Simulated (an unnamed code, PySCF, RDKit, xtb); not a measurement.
# Solving AlSiNH2F2, step by step, part 2 of 2

Only the formula AlSiNH2F2 is given. Aim: find the structure of lowest free energy at 298.15 K, then its properties.

xtb, the unnamed code and PySCF; isolated molecules.

## 11. c955c at CCSD(T)/def2-SVP

Contents of input.yaml:

```yaml
crystal:
  periodic: [false, false, false]
  atoms:
    - {symbol: Al, position_ang: [-0.015496, -0.486503, 2.583231]}
    - {symbol: F, position_ang: [-1.010449, -0.446660, 3.917690]}
    - {symbol: F, position_ang: [-0.194850, -3.576423, -0.481817]}
    - {symbol: "N", position_ang: [-0.250352, -1.850047, 1.433205]}
    - {symbol: Si, position_ang: [0.600285, -2.198244, -0.043389]}
    - {symbol: H, position_ang: [1.063024, 0.626474, 2.370593]}
    - {symbol: H, position_ang: [-0.985097, -2.527536, 1.664684]}
basis:
  gaussian:
    orbitals: def2-SVP
correlation:
  method: ccsd_t
  frozen_orbitals: {F: 1, Al: 5, Si: 5, "N": 1, H: 0}
```

Started as:

```sh
$ dft run input.yaml --threads 1 --pin off --max-ram 2610MiB --events-out events.jsonl --progress --plain --runs-dir runs
```

What it wrote, shortened:

```text
Warning: RAYON_NUM_THREADS=1 ignored (pool sized by the plan → 1); use --threads N
Functional definition: HF
  name "HF"
[...]
827 factors; integrals over basis functions are off by at most 8.5e-4 eV
[...]
mean field -21364.79391007 eV, -785.1416946177 hartree, gradient 1.4e-6 eV, S^2 0.000000; 0 other end points of the search recorded, 0 dependent functions left out
13 core orbitals not correlated: weight in the atoms' cores, before any rotation towards them, 1.000 or more for the frozen orbitals, at most 0.000 for the correlated occupied ones
reference -21364.79391007 eV, -785.1416946177 hartree; 14, 14 occupied and 61, 61 virtual orbitals, 827 factors
second order -18.41393967 eV of doubles, -0.00000000 eV of singles
cycle   1  -18.56287769 eV  change   -1.5e-1 eV  update   1.2e-1
[...]
cycle   9  -19.16563786 eV  change    8.1e-6 eV  update   3.4e-5
perturbative correction -0.41177276 eV, -0.0151323698 hartree
Total energy: -21384.37132069 eV, -785.8611511880 hartree
```

Run time: 14 s. Hardware: 1 thread of Intel Xeon at 2.50GHz (Skylake/Cascade Lake), shared host.

For c891a the log finds that unrestricted Hartree-Fock orbitals lie lower, a sign to watch the closed-shell reference there.

## 12. Putting it together

Energies in kcal/mol from c261; G adds the thermal terms to the CCSD(T)/def2-SVP + MP2/def2-TZVPP - MP2/def2-SVP energy.

```
label                   SMILES     spin  B3LYP-D3(BJ)/def2-SVP  HF/def2-SVP  MP2/def2-SVP  CCSD(T)/def2-SVP + MP2/def2-TZVPP - MP2/def2-SVP    G  share at equilibrium     T1
 c261  [F][AlH]1[NH][Si][F]1 ‡  singlet                    0.0          0.0           0.0                                               0.0  0.0               100.0 %  0.016
c955c        [F][AlH][NH][Si]F  singlet                   12.6         10.1          13.7                                               8.5  7.2               < 0.1 %  0.015
c891a    [F][Al]([F])[NH][SiH]  singlet                   13.9          9.5          12.8                                               9.5  8.7               < 0.1 %  0.015
```

‡ marks the bonded skeleton alone, with all bonds drawn single: no Lewis structure was assigned that passes a check against the bond lengths.

Lowest found: c261, `[F][AlH]1[NH][Si][F]1` ‡, a singlet of point group C1. Bond lengths: Al1–F2 1.673 Å, Al1–F3 1.903 Å, Al1–N4 1.887 Å, F3–Si5 1.837 Å, N4–Si5 1.684 Å, N4–H6 1.016 Å, Al1–H7 1.570 Å. Some angles: F2–Al1–F3 106.0°, F2–Al1–N4 114.3°, F3–Al1–N4 77.9°, Al1–F3–Si5 95.5°, Al1–N4–Si5 101.5°, F3–Si5–N4 85.1°, F2–Al1–H7 118.0°, F3–Al1–H7 111.1°, N4–Al1–H7 120.8°, Al1–N4–H6 132.2°.

```xyz
7

Al   -0.0871    0.2556    1.1315
F     0.8931    1.6058    1.2596
F    -1.4398    0.7080   -0.1278
N     0.3326   -0.8729   -0.3210
Si   -0.8564   -0.4447   -1.4335
H     1.0733   -1.5534   -0.4656
H    -0.7139   -0.3284    2.4472
```

‡ marks the bonded skeleton alone, with all bonds drawn single: no Lewis structure was assigned that passes a check against the bond lengths.

## 13. Density, orbitals and dipole (PBE0/def2-TZVPD)

Contents of input.yaml:

```yaml
crystal:
  periodic: [false, false, false]
  atoms:
    - {symbol: Al, position_ang: [-0.087115, 0.255559, 1.131500]}
    - {symbol: F, position_ang: [0.893094, 1.605800, 1.259580]}
    - {symbol: F, position_ang: [-1.439842, 0.708026, -0.127783]}
    - {symbol: N, position_ang: [0.332648, -0.872926, -0.320998]}
    - {symbol: Si, position_ang: [-0.856379, -0.444687, -1.433492]}
    - {symbol: H, position_ang: [1.073331, -1.553368, -0.465623]}
    - {symbol: H, position_ang: [-0.713869, -0.328424, 2.447235]}
basis:
  gaussian:
    orbitals: def2-TZVPD
total_charge: 0
magnetization:
  spin_polarized: false
  initial_magnetization: 0
hamiltonian:
  xc: {name: PBE0}
output: {forces: true, orbitals: {seedname: orbitals}}
```

Started as:

```sh
$ dft run input.yaml --threads 1 --pin off --max-ram 2610MiB --events-out events.jsonl --progress --plain --runs-dir runs
```

What it wrote, shortened:

```text
Warning: RAYON_NUM_THREADS=1 ignored (pool sized by the plan → 1); use --threads N
Functional definition: PBE0
  name "PBE0"
[...]
1265 factors; their error is unknown
[...]
mean field -21426.02169941 eV, -787.3917743742 hartree, gradient 5.1e-5 eV, S^2 0.000000; 0 other end points of the search recorded, 0 dependent functions left out
[...]
reference -21426.02174229 eV, -787.3917759499 hartree; 27, 27 occupied and 194, 194 virtual orbitals, 1265 factors
[...]
Atom 2 at    -1.439842     0.708026    -0.127783 Å, force     0.144376    -0.233015    -0.227221 eV/Å
Atom 3 at     0.332648    -0.872926    -0.320998 Å, force    -0.197972     0.044223    -0.245245 eV/Å
Atom 4 at    -0.856379    -0.444687    -1.433492 Å, force     0.350872     0.109510     0.810305 eV/Å
Atom 5 at     1.073331    -1.553368    -0.465623 Å, force    -0.279560     0.250537     0.037222 eV/Å
Atom 6 at    -0.713869    -0.328424     2.447235 Å, force    -0.016052    -0.002539    -0.006051 eV/Å
Dipole moment:    -0.062755    -0.574824    -0.507726 e Å
```

Run time: 29 s. Hardware: 1 thread of Intel Xeon at 2.50GHz (Skylake/Cascade Lake), shared host; peak memory 0.58 GiB.

## 14. Frequencies after a tight-binding relaxation (GFN2-xTB)

Contents of start.xyz:

```xyz
7
c261
Al    -0.087115     0.255559     1.131500
F      0.893094     1.605800     1.259580
F     -1.439842     0.708026    -0.127783
N      0.332648    -0.872926    -0.320998
Si    -0.856379    -0.444687    -1.433492
H      1.073331    -1.553368    -0.465623
H     -0.713869    -0.328424     2.447235
```

Started as:

```sh
$ xtb start.xyz --gfn 2 --ohess tight
```

What it wrote, shortened:

```text
[...]
         ::                     SUMMARY                     ::
         :::::::::::::::::::::::::::::::::::::::::::::::::::::
         :: total energy             -16.408467423055 Eh    ::
         :: gradient norm              0.000496943337 Eh/a0 ::
         :: HOMO-LUMO gap              2.552324567792 eV    ::
         ::.................................................::
         :: SCC energy               -16.496432702351 Eh    ::
         :: -> isotropic ES            0.091052153823 Eh    ::
         :: -> anisotropic ES          0.001555836619 Eh    ::
         :: -> anisotropic XC         -0.013134406746 Eh    ::
         :: -> dispersion             -0.004568509442 Eh    ::
         :: repulsion energy           0.087965279296 Eh    ::
         :: add. restraining           0.000000000000 Eh    ::
         :: total charge              -0.000000000000 e     ::
         :::::::::::::::::::::::::::::::::::::::::::::::::::::
[...]
          | TOTAL ENERGY              -16.408467423057 Eh   |
          | TOTAL ENTHALPY            -16.373831012396 Eh   |
          | TOTAL FREE ENERGY         -16.413765958547 Eh   |
          | GRADIENT NORM               0.000496812274 Eh/α |
[...]
```

## 15. Electronic excitations (TD-B3LYP/def2-SVPD)

An in-house driver calls PySCF's response routines at TD-B3LYP/def2-SVPD; it has no typed input.

What it wrote:

```text
coarse grid: 7728 points
cycle   1  E = -787.2001381836  dE =  2.613e-01  |g| = 8.751e-01  |ddm| = 3.096e+00
cycle   2  E = -786.7539499770  dE =  4.462e-01  |g| = 1.696e+00  |ddm| = 1.986e+00
cycle   3  E = -787.3450923923  dE = -5.911e-01  |g| = 1.615e-01  |ddm| = 1.333e+00
cycle   4  E = -787.3495455269  dE = -4.453e-03  |g| = 1.046e-01  |ddm| = 2.321e-01
cycle   5  E = -787.3516684640  dE = -2.123e-03  |g| = 1.191e-02  |ddm| = 7.914e-02
cycle   6  E = -787.3516996034  dE = -3.114e-05  |g| = 4.608e-03  |ddm| = 1.954e-02
cycle   7  E = -787.3517035635  dE = -3.960e-06  |g| = 1.443e-03  |ddm| = 4.195e-03
final grid: 68760 points
cycle   8  E = -787.4476486647  dE = -1.500e-05  |g| = 4.583e-03  |ddm| = 3.302e-02
cycle   9  E = -787.4476391564  dE =  9.508e-06  |g| = 8.314e-03  |ddm| = 8.700e-03
cycle  10  E = -787.4476523699  dE = -1.321e-05  |g| = 6.756e-04  |ddm| = 6.094e-03
cycle  11  E = -787.4476524724  dE = -1.025e-07  |g| = 2.785e-04  |ddm| = 8.246e-04
cycle  12  E = -787.4476524865  dE = -1.404e-08  |g| = 3.052e-05  |ddm| = 2.059e-04
cycle  13  E = -787.4476524867  dE = -2.453e-10  |g| = 1.279e-05  |ddm| = 5.969e-05
converged SCF energy = -787.4476524867

Static polarisability (au): isotropic 57.886, principal 51.422 54.495 67.742

Singlet excitations
state   eV       nm        f      main configurations
  1   4.8497    255.7   0.04104   H->L 0.96
  2   5.6729    218.6   0.04881   H-1->L 0.69, H->L+1 0.28
  3   5.9698    207.7   0.04365   H->L+1 0.45, H-2->L 0.29, H-1->L 0.18
  4   6.1591    201.3   0.02211   H-2->L 0.55, H-1->L+1 0.30, H->L+1 0.09
  5   6.3171    196.3   0.04980   H-1->L+1 0.56, H->L+1 0.14, H-2->L 0.12
  6   7.2003    172.2   0.10847   H->L+2 0.88, H-2->L+1 0.09
  7   7.2229    171.7   0.08662   H-2->L+1 0.79, H->L+2 0.09
  8   7.3896    167.8   0.00836   H-3->L 0.94

Triplet excitations (Tamm-Dancoff, eV): 3.3659 4.2913 4.7080
```

The roots found:

```
excited state  energy (eV)  strength
            1        4.850    0.0410
            2        5.673    0.0488
            3        5.970    0.0437
            4        6.159    0.0221
            5        6.317    0.0498
            6        7.200    0.1085
            7        7.223    0.0866
            8        7.390    0.0084
```

## 16. NMR shieldings (GIAO PBE0/pcSseg-1)

An in-house driver calls PySCF's response routines at GIAO PBE0/pcSseg-1; it has no typed input.

What it wrote:

```text
coarse grid: 7728 points
cycle   1  E = -787.0441518700  dE =  2.666e-01  |g| = 8.643e-01  |ddm| = 2.475e+00
cycle   2  E = -786.7831439166  dE =  2.610e-01  |g| = 1.460e+00  |ddm| = 1.451e+00
cycle   3  E = -787.1763235505  dE = -3.932e-01  |g| = 1.347e-01  |ddm| = 9.913e-01
cycle   4  E = -787.1794142260  dE = -3.091e-03  |g| = 7.824e-02  |ddm| = 1.395e-01
cycle   5  E = -787.1805511817  dE = -1.137e-03  |g| = 8.076e-03  |ddm| = 4.288e-02
cycle   6  E = -787.1805625238  dE = -1.134e-05  |g| = 3.083e-03  |ddm| = 8.361e-03
cycle   7  E = -787.1805640405  dE = -1.517e-06  |g| = 9.899e-04  |ddm| = 2.244e-03
final grid: 68760 points
cycle   8  E = -787.2164801812  dE = -2.099e-05  |g| = 5.392e-03  |ddm| = 1.080e-02
cycle   9  E = -787.2164654060  dE =  1.478e-05  |g| = 9.827e-03  |ddm| = 8.932e-03
cycle  10  E = -787.2164861825  dE = -2.078e-05  |g| = 5.178e-04  |ddm| = 6.126e-03
cycle  11  E = -787.2164862301  dE = -4.761e-08  |g| = 1.547e-04  |ddm| = 6.092e-04
cycle  12  E = -787.2164862333  dE = -3.246e-09  |g| = 7.861e-05  |ddm| = 1.324e-04
cycle  13  E = -787.2164862343  dE = -9.027e-10  |g| = 1.261e-05  |ddm| = 4.992e-05
converged SCF energy = -787.2164862343

GIAO shielding tensors (ppm)
atom      isotropic    diamagn.    paramagn.     s11        s22        s33       span
  0 Al     457.935     793.015    -335.080    415.340    442.505    515.959    100.618
  1 F      331.474     469.679    -138.205    259.939    323.452    411.031    151.092
  2 F      258.501     476.803    -218.302    175.202    279.837    320.463    145.260
  3 N       55.589     324.614    -269.025   -197.476    158.048    206.194    403.671
  4 Si     193.625     876.403    -682.778   -166.308    139.658    607.524    773.832
  5 H       24.600      31.254      -6.654     19.234     24.845     29.722     10.487
  6 H       27.075      28.406      -1.331     23.872     24.445     32.907      9.035
```

Isotropic shieldings (absolute, not shifts):

```
atoms  shielding (ppm)
  Al1            457.9
   F2            331.5
   F3            258.5
   N4             55.6
  Si5            193.6
   H6            24.60
   H7            27.07
```

## 17. The cation at the same geometry (PBE0/def2-TZVPD)

Contents of input.yaml:

```yaml
crystal:
  periodic: [false, false, false]
  atoms:
    - {symbol: Al, position_ang: [-0.087115, 0.255559, 1.131500]}
    - {symbol: F, position_ang: [0.893094, 1.605800, 1.259580]}
    - {symbol: F, position_ang: [-1.439842, 0.708026, -0.127783]}
    - {symbol: "N", position_ang: [0.332648, -0.872926, -0.320998]}
    - {symbol: Si, position_ang: [-0.856379, -0.444687, -1.433492]}
    - {symbol: H, position_ang: [1.073331, -1.553368, -0.465623]}
    - {symbol: H, position_ang: [-0.713869, -0.328424, 2.447235]}
basis:
  gaussian: {orbitals: def2-TZVPD}
total_charge: 1
magnetization: {spin_polarized: true, initial_magnetization: 1}
hamiltonian: {xc: {name: PBE0}}
```

Started as:

```sh
$ dft run input.yaml --threads 1 --pin off --max-ram 2610MiB --events-out events.jsonl --progress --plain --runs-dir runs
```

What it wrote, shortened:

```text
Warning: RAYON_NUM_THREADS=1 ignored (pool sized by the plan → 1); use --threads N
Functional definition: PBE0
  name "PBE0"
[...]
1265 factors; their error is unknown
[...]
mean field -21415.85240609 eV, -787.0180597379 hartree, gradient 2.3e-5 eV, S^2 0.761960; 2 other end points of the search recorded, 0 dependent functions left out
reference -21415.85244640 eV, -787.0180612192 hartree; 27, 26 occupied and 194, 195 virtual orbitals, 1265 factors
Total energy: -21415.85244640 eV, -787.0180612192 hartree
```

It took 68 s on 1 thread of Intel Xeon at 2.50GHz (Skylake/Cascade Lake), shared host; peak memory 0.69 GiB.

Difference from the parent: 10.17 eV.

## 18. The anion at the same geometry (PBE0/def2-TZVPD)

input.yaml: that of step 17 with these lines changed.

```diff
@@ -11,5 +11,11 @@
 basis:
-  gaussian: {orbitals: def2-TZVPD}
-total_charge: 1
-magnetization: {spin_polarized: true, initial_magnetization: 1}
-hamiltonian: {xc: {name: PBE0}}
+  gaussian:
+    orbitals: def2-TZVPD
+total_charge: -1
+magnetization:
+  spin_polarized: true
+  initial_magnetization: 1
+hamiltonian:
+  xc: {name: PBE0}
+scf:
+  lower_state_search: "off"
```

Started as:

```sh
$ dft run input.yaml --threads 1 --pin off --max-ram 2610MiB --events-out events.jsonl --progress --plain --runs-dir runs
```

What it wrote, shortened:

```text
Warning: RAYON_NUM_THREADS=1 ignored (pool sized by the plan → 1); use --threads N
Functional definition: PBE0
  name "PBE0"
[...]
1265 factors; their error is unknown
[...]
mean field -21426.38014292 eV, -787.4049469301 hartree, gradient 9.5e-6 eV, S^2 0.759333; 0 other end points of the search recorded, 0 dependent functions left out
reference -21426.38018867 eV, -787.4049486114 hartree; 28, 27 occupied and 193, 194 virtual orbitals, 1265 factors
Total energy: -21426.38018867 eV, -787.4049486114 hartree
Checks for a lower state left out: stability, starts, cluster_reference, orbital_swaps, neighbouring_geometries, increment
```

Run time: 28 s. Hardware: 1 thread of Intel Xeon at 2.50GHz (Skylake/Cascade Lake), shared host; peak memory 0.61 GiB.

Parent less the species with the added electron: 0.36 eV.

## 19. The triplet at the same geometry (PBE0/def2-TZVPD)

Contents of input.yaml:

```yaml
crystal:
  periodic: [false, false, false]
  atoms:
    - symbol: Al
      position_ang: [-0.087115, 0.255559, 1.131500]
    - symbol: F
      position_ang: [0.893094, 1.605800, 1.259580]
    - symbol: F
      position_ang: [-1.439842, 0.708026, -0.127783]
    - symbol: N
      position_ang: [0.332648, -0.872926, -0.320998]
    - symbol: Si
      position_ang: [-0.856379, -0.444687, -1.433492]
    - symbol: H
      position_ang: [1.073331, -1.553368, -0.465623]
    - symbol: H
      position_ang: [-0.713869, -0.328424, 2.447235]
basis:
  gaussian:
    orbitals: def2-TZVPD
magnetization:
  spin_polarized: true
  initial_magnetization: 2
hamiltonian:
  xc: {name: PBE0}
```

Started as:

```sh
$ dft run input.yaml --threads 1 --pin off --max-ram 2610MiB --events-out events.jsonl --progress --plain --runs-dir runs
```

What it wrote, shortened:

```text
Warning: RAYON_NUM_THREADS=1 ignored (pool sized by the plan → 1); use --threads N
Functional definition: PBE0
  name "PBE0"
[...]
1265 factors; their error is unknown
[...]
mean field -21422.79744128 eV, -787.2732850733 hartree, gradient 5.8e-5 eV, S^2 2.004925; 4 other end points of the search recorded, 0 dependent functions left out
reference -21422.79748483 eV, -787.2732866739 hartree; 28, 26 occupied and 193, 195 virtual orbitals, 1265 factors
Total energy: -21422.79748483 eV, -787.2732866739 hartree
```

It took 63 s on 1 thread of Intel Xeon at 2.50GHz (Skylake/Cascade Lake), shared host; peak memory 0.69 GiB.

It lies 3.22 eV above the singlet.

## 20. Stability of the closed-shell solution (PBE0/def2-SVP)

Contents of input.xyz:

```xyz
7

Al    -0.087115     0.255559     1.131500
F      0.893094     1.605800     1.259580
F     -1.439842     0.708026    -0.127783
N      0.332648    -0.872926    -0.320998
Si    -0.856379    -0.444687    -1.433492
H      1.073331    -1.553368    -0.465623
H     -0.713869    -0.328424     2.447235
```

Contents of calc.py:

```python
from pyscf import gto, dft

system = gto.M(
    atom='input.xyz',
    spin=0,
    verbose=3,
    charge=0,
    max_memory=1860,
    basis='def2-svp',
)

ks = dft.RKS(system)
ks.xc = 'pbe0'
ks = ks.density_fit(auxbasis='def2-universal-jkfit')
ks.grids.level = 3
ks.max_cycle = 100
ks.kernel()
if not ks.converged:
    ks = ks.newton().run(ks.mo_coeff, ks.mo_occ)

e_tot = ks.e_tot
print('E = %.10f Eh' % e_tot)
mo_i, mo_e, stable_i, stable_e = ks.stability(internal=True, external=True, return_status=True)
print('stable: internal', stable_i, 'external', stable_e)
```

Started as:

```sh
$ OMP_NUM_THREADS=1 python calc.py
```

What it wrote:

```text
converged SCF energy = -786.886258057692
E = -786.8862580577 Eh
<class 'pyscf.df.df_jk.DFRKS'> wavefunction is stable in the internal stability analysis
<class 'pyscf.df.df_jk.DFRKS'> wavefunction is stable in the real -> complex stability analysis
<class 'pyscf.df.df_jk.DFRKS'> wavefunction is stable in the RHF/RKS -> UHF/UKS stability analysis
stable: internal True external True
```

## 21. Summary of results

The summary covers parts 1 to 2.

| quantity | value |
| --- | --- |
| lowest structure found | [F][AlH]1[NH][Si][F]1 ‡, singlet, C1 |
| next finalist | [F][AlH][NH][Si]F, singlet, 7.2 kcal/mol higher in G |
| share at equilibrium, among the finalists | 100.0 % |
| funnel | 61 starts, 46 minima at GFN2-xTB, 15 screening runs, 6 relaxed, 3 ranked |
| harmonic wavenumbers, lowest and highest (B3LYP-D3(BJ)/def2-SVP) | 120 and 3621 cm⁻¹ |
| rotational constants, same geometry | 0.2244, 0.07637, 0.06761 cm⁻¹ |
| dipole moment (PBE0/def2-TZVPD) | 3.70 D |
| HOMO energy (PBE0/def2-TZVPD) | -8.11 eV |
| LUMO energy (PBE0/def2-TZVPD) | -2.19 eV |
| HOMO–LUMO gap (PBE0/def2-TZVPD) | 5.92 eV |
| lowest excitation (TD-B3LYP/def2-SVPD) | 4.85 eV (f = 0.041) |
| strongest of the states computed, same level | 7.20 eV (f = 0.108) |
| lowest triplet excitation, same level, Tamm-Dancoff | 3.37 eV |
| vertical ionisation energy | 10.17 eV |
| vertical electron affinity | 0.36 eV |
| vertical triplet less singlet | +3.22 eV |

**Reading.** The search ends on `[F][AlH]1[NH][Si][F]1` ‡. The margin of 7.2 kcal/mol over the next finalist is beyond the usual error of the last level; it says nothing of structures that weren't ranked. B3LYP-D3(BJ)/def2-SVP, HF/def2-SVP and MP2/def2-SVP already put its bonding pattern lowest among the structures in one piece. The search is not exhaustive (a finite list of starts, one conformer a finalist), so a lower isomer can't be ruled out. Patterns outside the rules of the enumeration were met only by chance.

‡ marks the bonded skeleton alone, with all bonds drawn single: no Lewis structure was assigned that passes a check against the bond lengths.
